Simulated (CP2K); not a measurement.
**MNDO run of C2H5ClGeO (SMILES Cl/C=C/[O][GeH3])**

What is the energy change on altering one bond length of C2H5ClGeO at MNDO? 

The results are computed with CP2K 2026.2.

3 further runs of the same task are left out: 1 that didn't finish, 2 set aside as unsound or not needed.

## Step 1: The structure to begin with

C2H5ClGeO has 10 atoms, charge 0, and is taken as a singlet. As SMILES, `Cl/C=C/[O][GeH3]`. The shape comes from GFN2-xTB, which is rough for such elements, and wasn't checked as a minimum. This is one conformer, not always the lowest.

Bond lengths: Cl1–C2 1.717 Å, C2–C3 1.326 Å, C3–O4 1.353 Å, O4–Ge5 1.769 Å, C2–H6 1.077 Å, C3–H7 1.084 Å, Ge5–H8 1.486 Å, Ge5–H9 1.502 Å, Ge5–H10 1.502 Å. Some angles: Cl1–C2–C3 121.2°, C2–C3–O4 120.7°, C3–O4–Ge5 127.2°, Cl1–C2–H6 115.3°, C3–C2–H6 123.5°, C2–C3–H7 121.1°, O4–C3–H7 118.3°, O4–Ge5–H8 99.1°, O4–Ge5–H9 108.9°, O4–Ge5–H10 109.0°.

## Step 2: Energy and gradient at MNDO

File molecule.xyz:

```xyz
10

Cl    -1.865090     1.940700     2.263420
C     -1.378810     1.370370     0.718450
C     -0.430520     0.452320     0.592380
O     -0.055470     0.011100    -0.630020
Ge     1.181920    -1.199290    -0.996440
H     -1.895950     1.810870    -0.117800
H      0.064290     0.036060     1.462610
H      1.076420    -1.200520    -2.478460
H      0.799490    -2.498840    -0.347490
H      2.503720    -0.722770    -0.466640
```

File mol.inp:

```
&FORCE_EVAL
  METHOD QUICKSTEP
  &DFT
    CHARGE 0
    MULTIPLICITY 1
    &QS
      METHOD MNDO
      EPS_DEFAULT 1.0E-10
      &SE
        &COULOMB
          CUTOFF [angstrom] 50
          RC_RANGE [angstrom] 0
        &END COULOMB
        &EXCHANGE
          CUTOFF [angstrom] 50
          RC_RANGE [angstrom] 0
        &END EXCHANGE
      &END SE
    &END QS
    &POISSON
      PERIODIC NONE
      POISSON_SOLVER ANALYTIC
    &END POISSON
    ! SCF settings
    &SCF
      SCF_GUESS ATOMIC
      EPS_SCF 1.0E-06
      MAX_SCF 40
      &OT ON
        MINIMIZER DIIS
        PRECONDITIONER FULL_ALL
      &END OT
      &OUTER_SCF
        EPS_SCF 1.0E-06
        MAX_SCF 5
      &END OUTER_SCF
    &END SCF
    &PRINT
      &MOMENTS
        PERIODIC F
        REFERENCE COM
        MAX_MOMENT 1
      &END MOMENTS
      &MO_CUBES
        NLUMO 3
        NHOMO -1
        WRITE_CUBE F
      &END MO_CUBES
      &HIRSHFELD OFF
      &END HIRSHFELD
    &END PRINT
  &END DFT
  ! structure
  &SUBSYS
    ! vacuum box
    &CELL
      ABC [angstrom] 12.4 12.4 12.7
      PERIODIC NONE
    &END CELL
    &TOPOLOGY
      COORD_FILE_NAME molecule.xyz
      COORD_FILE_FORMAT XYZ
      &CENTER_COORDINATES
      &END CENTER_COORDINATES
    &END TOPOLOGY
  &END SUBSYS
  &PRINT
    &FORCES ON
    &END FORCES
  &END PRINT
&END FORCE_EVAL

&GLOBAL
  PROJECT mol
  RUN_TYPE ENERGY_FORCE
  PRINT_LEVEL MEDIUM
&END GLOBAL
```

The run is started by

```console
$ OMP_NUM_THREADS=1 cp2k.psmp -i mol.inp -o mol.out
```

The log of the run:

```text
CP2K| version string:                                       CP2K version 2026.2
[...]
 GLOBAL| Method name                                                        CP2K
[...]
 GLOBAL| Run type                                                   ENERGY_FORCE
[...]
                             - Atoms:                                         10
[...]
                             - Spherical basis functions:                     25
[...]
 Number of electrons:                                                         30
[...]
     1 OT DIIS     0.15E+00    0.0     0.42640424       -33.1963617803 -3.32E+01
[...]
    10 OT DIIS     0.15E+00    0.0     0.00000056       -39.8046302950 -4.15E-10
  *** SCF run converged in    10 steps ***
  Core-core repulsion energy [eV]:                           2010.80000300001802
  Core Hamiltonian energy [eV]:                             -1737.12694058905618
  Two-electron integral energy [eV]:                        -2713.62427327163095
  Electronic energy [eV]:                                   -3093.93907722487165
  Total energy [eV]:                                        -1083.13907422485363
  Atomic reference energy [eV]:                              1081.60640805703065
  Heat of formation [kcal/mol]:                               -35.34412427372289
[...]
 SE_DIPOLE| Moment [Debye]         -2.04368084       1.99888383       0.75750831
 SE_DIPOLE| Derivative [a.u.]       0.00000000       0.00000000       0.00000000
 *** WARNING in qs_scf_post_se.F:140 :: Printing of MO cube files not ***
 *** implemented for Semi-Empirical method.                           ***
 ENERGY| Total FORCE_EVAL ( QS ) energy [hartree]            -39.804630294993878
 FORCES| Atomic forces [hartree/bohr]
 FORCES|   Atom     x               y               z               |f|
 FORCES|      1 -8.50447922E-03  9.44150445E-03  1.93739924E-02   2.31693710E-02
 FORCES|      2 -1.75437821E-02  1.58460693E-02 -1.52606649E-02   2.81384096E-02
 FORCES|      3  2.41510832E-02 -2.51482924E-02 -3.02095723E-02   4.61338237E-02
 FORCES|      4 -1.88854700E-02  2.05420567E-02  3.57237091E-02   4.53301276E-02
 FORCES|      5  1.70215764E-02 -1.74171070E-02 -1.08585571E-02   2.66645447E-02
 FORCES|      6 -7.85371938E-03  7.32919250E-03 -2.71677941E-03   1.10805623E-02
 FORCES|      7  9.80135881E-03 -8.85445746E-03  8.46077248E-03   1.56860678E-02
 FORCES|      8  4.88484582E-03 -4.63406172E-03 -7.98007491E-04   6.78034385E-03
 FORCES|      9  1.34498539E-03  4.45160770E-03 -2.05640050E-03   5.08473990E-03
 FORCES|     10 -4.41639889E-03 -1.55651206E-03 -1.65849224E-03   4.96768613E-03
 FORCES| Sum    -3.05311332E-16  2.35922393E-16  6.24500451E-17
 FORCES| Total atomic force                                       3.90863650E-16
[...]
```

Wall time 1.8 s (1 thread of Intel Xeon Platinum 8259CL at 2.50GHz (Skylake/Cascade Lake), shared host); peak memory 0.19 GiB.

## Step 3: The distorted shape at the same level

molecule.xyz, as its differences from that of step 2:

```diff
@@ -2,3 +2,3 @@
 
-Cl    -1.865090     1.940700     2.263420
+Cl    -2.351358     2.511016     3.808352
 C     -1.378810     1.370370     0.718450
```

mol.inp, as its differences from that of step 2:

```diff
@@ -23,3 +23,2 @@
     &END POISSON
-    ! SCF settings
     &SCF
@@ -52,7 +51,5 @@
   &END DFT
-  ! structure
   &SUBSYS
-    ! vacuum box
     &CELL
-      ABC [angstrom] 12.4 12.4 12.7
+      ABC [angstrom] 12.9 13 14.3
       PERIODIC NONE
@@ -71,5 +68,4 @@
 &END FORCE_EVAL
-
 &GLOBAL
-  PROJECT mol
+  PROJECT_NAME mol
   RUN_TYPE ENERGY_FORCE
```

The run is started by

```console
$ OMP_NUM_THREADS=1 cp2k.psmp -i mol.inp > mol.out 2>&1
```

The log of the run:

```text
CP2K| version string:                                       CP2K version 2026.2
[...]
 GLOBAL| Method name                                                        CP2K
[...]
 GLOBAL| Run type                                                   ENERGY_FORCE
[...]
                             - Atoms:                                         10
[...]
                             - Spherical basis functions:                     25
[...]
 Number of electrons:                                                         30
[...]
     1 OT DIIS     0.15E+00    0.0     0.43844661       -33.2870403570 -3.33E+01
[...]
    20 OT DIIS     0.15E+00    0.0     0.00000086       -39.5779586381 -1.65E-10
  *** SCF run converged in    20 steps ***
  Core-core repulsion energy [eV]:                           1775.63426676876520
  Core Hamiltonian energy [eV]:                             -1749.21597771845359
  Two-electron integral energy [eV]:                        -2206.77862761888673
  Electronic energy [eV]:                                   -2852.60529152789695
  Total energy [eV]:                                        -1076.97102475913175
  Atomic reference energy [eV]:                              1081.60640805703065
  Heat of formation [kcal/mol]:                               106.89448672961564
[...]
 SE_DIPOLE| Moment [Debye]         -5.19230393       5.56145002       8.82908348
 SE_DIPOLE| Derivative [a.u.]       0.00000000       0.00000000       0.00000000
 *** WARNING in qs_scf_post_se.F:140 :: Printing of MO cube files not ***
 *** implemented for Semi-Empirical method.                           ***
 ENERGY| Total FORCE_EVAL ( QS ) energy [hartree]            -39.577958638119227
 FORCES| Atomic forces [hartree/bohr]
 FORCES|   Atom     x               y               z               |f|
 FORCES|      1  8.64665173E-03 -9.98096404E-03 -2.50800662E-02   2.83442049E-02
 FORCES|      2 -4.82934550E-04 -3.38095879E-03 -5.77519366E-02   5.78528330E-02
 FORCES|      3  1.89727000E-02 -1.72827455E-02  1.30530902E-02   2.87930513E-02
 FORCES|      4 -3.54905616E-02  3.70252233E-02  4.41211336E-02   6.76544274E-02
 FORCES|      5  2.85993966E-02 -2.87692959E-02 -1.46782642E-02   4.31398808E-02
 FORCES|      6 -2.61963111E-02  2.73125847E-02  3.28554547E-02   5.01169124E-02
 FORCES|      7  8.07074139E-03 -7.03801754E-03  1.08249430E-02   1.52266197E-02
 FORCES|      8  3.63823416E-03 -3.36592064E-03  2.77309611E-04   4.96417870E-03
 FORCES|      9  3.23609726E-04  6.08146149E-03 -2.03251624E-03   6.42028187E-03
 FORCES|     10 -6.08152643E-03 -6.01367048E-04 -1.58914796E-03   6.31442771E-03
 FORCES| Sum    -3.81639165E-16 -2.77555756E-17  4.51028104E-17
 FORCES| Total atomic force                                       3.85296104E-16
[...]
```

It took 2.2 s on 1 thread of Intel Xeon Platinum 8259CL at 2.50GHz (Skylake/Cascade Lake), shared host; peak memory 0.19 GiB.

## Step 4: Summary of results

At MNDO:

| quantity | value |
| --- | --- |
| first shape: total energy | -39.80463 Eh |
| first shape: dipole moment | 2.96 D |
| first shape: heat of formation at this unrelaxed shape | -35.3 kcal/mol |
| first shape: largest force on an atom | 2.372 eV/Å |
| distorted shape: total energy | -39.57796 Eh |
| distorted shape: dipole moment | 11.66 D |
| distorted shape: heat of formation at this unrelaxed shape | 106.9 kcal/mol |
| distorted shape: largest force on an atom | 3.479 eV/Å |
| energy change with the Cl1–C2 bond stretched from 1.717 to 3.434 Å | 6.168 eV |

One bond (distorted shape) is far stretched, which a spin-restricted single reference describes badly. With the Cl1–C2 bond stretched from 1.717 to 3.434 Å the energy rises by 6.17 eV (595 kJ/mol). The first shape isn't relaxed at this level, so the change isn't measured from a minimum. A restricted reference can't describe the breaking bond well at this length. The largest force (first shape) is 2.37 eV/Å: the shape isn't a stationary point for this species at this level.
